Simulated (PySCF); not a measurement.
# CoCl₆ (-3): ligand-field states, part 3 of 3

PySCF 2.14.0. Atoms count from 0.

### 8 Ligand-field states: state-averaged CASSCF (bond length × 1.09) in water

Job settings and geometry (Å):

```
{"job": {"kind": "lf", "basis": {"metal": "x2c-TZVPall", "ligand": "x2c-SVPall"}, "nevpt": true, "solvent": "water", "reuse": true}, "charge": -3, "metal": "Co", "open_shell": "d6"}
Co     0.000000     0.000000     0.000000
Cl     0.000000     0.000000     2.457900
Cl     0.000000     0.000000    -2.457900
Cl     2.457900     0.000000     0.000000
Cl    -2.457900     0.000000     0.000000
Cl     0.000000     2.457900     0.000000
Cl    -0.000000    -2.457900     0.000000
```

Level: state-averaged CASSCF of the metal d shell, SC-NEVPT2 on the averaged canonical orbitals, state-interaction spin-orbit coupling.

What it wrote:

```text
basis functions 156, electrons 132, active (6e, 5o)
start from the orbitals of the previous structure
stage 1: DIIS on the effective Fock matrix, level shift 0.30
cycle   1  E = -4156.2326088690  dE = -4.156e+03  max|g| = 1.687e+00
cycle   2  E = -4156.7497804335  dE = -5.172e-01  max|g| = 1.982e-01
cycle   3  E = -4156.1679007630  dE =  5.819e-01  max|g| = 4.748e-01
cycle   4  E = -4156.1844535757  dE = -1.655e-02  max|g| = 6.091e-01
cycle   5  E = -4154.9861035178  dE =  1.198e+00  max|g| = 1.130e+00
cycle   6  E = -4154.4798267046  dE =  5.063e-01  max|g| = 1.426e+00
cycle   7  E = -4154.9976289155  dE = -5.178e-01  max|g| = 1.242e+00
cycle   8  E = -4155.6796479831  dE = -6.820e-01  max|g| = 8.877e-01
cycle   9  E = -4153.3490393040  dE =  2.331e+00  max|g| = 1.751e+00
cycle  10  E = -4155.6723391092  dE = -2.323e+00  max|g| = 8.361e-01
cycle  11  E = -4154.1706857677  dE =  1.502e+00  max|g| = 1.372e+00
cycle  12  E = -4155.7531743656  dE = -1.582e+00  max|g| = 7.819e-01
cycle  13  E = -4154.2357480967  dE =  1.517e+00  max|g| = 1.394e+00
cycle  14  E = -4155.3464005541  dE = -1.111e+00  max|g| = 1.016e+00
cycle  15  E = -4154.0820997884  dE =  1.264e+00  max|g| = 1.333e+00
stage 2: quasi-Newton rotations from the point of smallest gradient
cycle  17  E = -4156.8057608615  dE = -5.598e-02  max|g| = 1.044e-01
cycle  18  E = -4156.8075461572  dE = -1.785e-03  max|g| = 1.405e-01
cycle  19  E = -4156.8154680515  dE = -7.922e-03  max|g| = 5.431e-03
cycle  20  E = -4156.8156467513  dE = -1.787e-04  max|g| = 2.082e-03
cycle  21  E = -4156.8156796874  dE = -3.294e-05  max|g| = 7.996e-04
cycle  22  E = -4156.8156802862  dE = -5.988e-07  max|g| = 1.716e-04
cycle  23  E = -4156.8156803767  dE = -9.054e-08  max|g| = 2.535e-05
cycle  24  E = -4156.8156803799  dE = -3.126e-09  max|g| = 8.389e-06
converged average energy = -4156.8156803799

 mult deg   label        CASSCF/cm-1   NEVPT2/cm-1
   5   3   5T2g                0.0           0.0
   1   1   1A1g            22776.6        3351.2
   3   3   3T1g            16812.8        7498.6
   5   2   5Eg              5828.9       12707.5
   3   3   3T2g            19880.4       14236.1
   1   3   1T1g            26898.4       17222.3
   3   3   3T1g            22077.4       20157.2
   3   3   3T2g            24638.8       21703.6
   3   3   3T1g            26810.2       25326.7
   3   2   3Eg             26556.6       28304.8
   1   3   1T2g            31667.4       28624.1
   3   3   3T2g            30994.8       30642.1
   1   2   1Eg             34006.1       31849.9
   3   2   3Eg             31255.9       33298.5
   3   1   3A2g            31464.4       33663.7
   1   1   1A1g            35589.8       33727.5
   1   3   1T2g            36641.1       34082.0
   3   3   3T1g            31791.4       36405.3
   3   3   3T2g            37487.7       36786.7
   1   3   1T1g            37953.0       38554.1
   3   1   3A1g            35528.3       40115.5
   1   1   1A2g            37978.3       40273.2
   1   3   1T2g            43468.3       42610.3
   1   3   1T2g            44384.3       43180.5
   3   2   3Eg             42050.5       43806.4
   3   3   3T1g            38463.5       44085.9
   1   2   1Eg             42054.9       46040.4
   1   1   1A2g            52592.9       49386.0
   1   1   1A1g            47352.2       50467.6
   1   2   1Eg             52269.1       51043.6
   1   3   1T1g            54687.5       52972.6
   3   3   3T1g            59672.5       53354.2
   1   3   1T2g            65973.0       57547.1
   1   3   1T2g            56515.2       57755.0
   3   1   3A2g            64124.6       58063.9
   3   3   3T2g            64611.3       60932.7
   3   3   3T1g            67696.3       65017.9
   1   3   1T1g            74294.0       70616.4
   1   2   1Eg             74075.3       72003.5
   1   1   1A1g            78009.8       74860.8
   1   2   1Eg             92010.1       78806.9
   1   3   1T2g            97849.3       88469.7
   1   1   1A1g           123675.6      107094.3

spin-orbit levels / cm-1
      0.00  x3  5T2g 1.00
    249.19  x2  5T2g 0.99
    272.16  x3  5T2g 1.00
    604.57  x1  5T2g 0.99
    654.03  x3  5T2g 0.99
    684.78  x3  5T2g 0.99
   3570.70  x1  1A1g 0.95 3T1g 0.04
   7677.02  x2  3T1g 0.99
   7710.83  x3  3T1g 0.99
   8241.00  x3  3T1g 0.99
   8690.14  x1  3T1g 0.94 1A1g 0.05
  13101.32  x2  5Eg 0.98
  13102.63  x3  5Eg 0.98
  13104.80  x3  5Eg 0.98
  13107.35  x1  5Eg 0.98
  13108.65  x1  5Eg 0.99
  14502.10  x3  3T2g 0.94 1T1g 0.04
  14670.56  x2  3T2g 0.98
  14724.12  x3  3T2g 0.98
  14738.83  x1  3T2g 0.98
  17666.40  x3  1T1g 0.91 3T2g 0.04 3T1g 0.04
  20491.61  x2  3T1g 0.89 3T2g 0.11
  20603.11  x3  3T1g 0.97
  20617.64  x1  3T1g 0.99
  20691.81  x3  3T1g 0.90 3T2g 0.05 1T1g 0.04
  21933.84  x3  3T2g 0.94 3T1g 0.05
  22020.00  x2  3T2g 0.89 3T1g 0.11
```

It took 14 s on 1 thread of Arm Neoverse V2, shared host; peak memory 0.43 GiB.

In short:

| quantity | value |
| --- | --- |
| spin-orbit constant ζ | 529 cm⁻¹ |

Powder susceptibility:

| T (K) | χT (cm³ K/mol) | μ(eff) |
| --- | --- | --- |
| 2 | 3.126 | 5.00 |
| 20 | 3.288 | 5.13 |
| 100 | 3.918 | 5.60 |
| 300 | 4.124 | 5.74 |

### 9 Ligand field across the series

From the NEVPT2 states (cm⁻¹; the spread is that of the fitted one-electron ligand-field levels):

| step | setting | ground state | next state | orbital spread | Racah B | ζ | μ(eff), 300 K |
| --- | --- | --- | --- | --- | --- | --- | --- |
| 2 | as given | 1A1g | 5T2g at 7980 | 15180 | 1047 | 515 | 0.64 |
| 3 | bond length × 0.92 | 1A1g | 3T1g at 19191 | 23202 | 1053 | 493 | 0.48 |
| 4 | bond length × 0.95 | 1A1g | 3T1g at 14984 | 19934 | 1028 | 503 | 0.54 |
| 5 | bond length × 0.98 | 1A1g | 3T1g at 11571 | 16718 | 1046 | 511 | 0.60 |
| 6 | bond length × 1.02 | 1A1g | 5T2g at 4703 | 13878 | 1042 | 519 | 0.68 |
| 7 | bond length × 1.05 | 1A1g | 5T2g at 642 | 12172 | 1035 | 524 | 3.81 |
| 8 | bond length × 1.09 | 5T2g | 1A1g at 3351 | 11554 | 1051 | 529 | 5.74 |

### 10 Results

What follows sums up all 3 parts.

```
                                                         quantity       value
   spin-orbit constant ζ (step 2, state-averaged CASSCF in water)    515 cm⁻¹
ground multiplicity, μ(eff) at 300 K (step 2, 6 donors at 2.25 Å)  1, 0.64 μB
ground multiplicity, μ(eff) at 300 K (step 3, 6 donors at 2.07 Å)  1, 0.48 μB
ground multiplicity, μ(eff) at 300 K (step 4, 6 donors at 2.14 Å)  1, 0.54 μB
ground multiplicity, μ(eff) at 300 K (step 5, 6 donors at 2.21 Å)  1, 0.60 μB
ground multiplicity, μ(eff) at 300 K (step 6, 6 donors at 2.30 Å)  1, 0.68 μB
ground multiplicity, μ(eff) at 300 K (step 7, 6 donors at 2.37 Å)  1, 3.81 μB
ground multiplicity, μ(eff) at 300 K (step 8, 6 donors at 2.46 Å)  5, 5.74 μB
```

In step 2 the ground spin is not settled: NEVPT2 puts multiplicity 1 lowest, 7980 cm⁻¹ below multiplicity 5, and CASSCF favours 5. In step 2, χT goes from 0.00 at 2 K to 0.05 cm³ K/mol at 300 K: the ground level is non-magnetic, and only a small temperature-independent term remains. In step 3 the ground spin is not settled: NEVPT2 puts multiplicity 1 lowest, 19191 cm⁻¹ below multiplicity 3, and CASSCF favours 5. In step 4 the ground spin is not settled: NEVPT2 puts multiplicity 1 lowest, 14984 cm⁻¹ below multiplicity 3, and CASSCF favours 5. In step 5 the ground spin is not settled: NEVPT2 puts multiplicity 1 lowest, 11571 cm⁻¹ below multiplicity 3, and CASSCF favours 5. In step 6 the ground spin is not settled: NEVPT2 puts multiplicity 1 lowest, 4703 cm⁻¹ below multiplicity 5, and CASSCF favours 5. In step 7 the ground spin is not settled: NEVPT2 puts multiplicity 1 lowest, 642 cm⁻¹ below multiplicity 5, and CASSCF favours 5. The spread of the ligand-field levels runs from 11554 cm⁻¹ (bond length × 1.09) to 23202 cm⁻¹ (bond length × 0.92); μ(eff) at 300 K: 0.48 to 5.74 μB; the ground multiplicity changes (1, 5). 
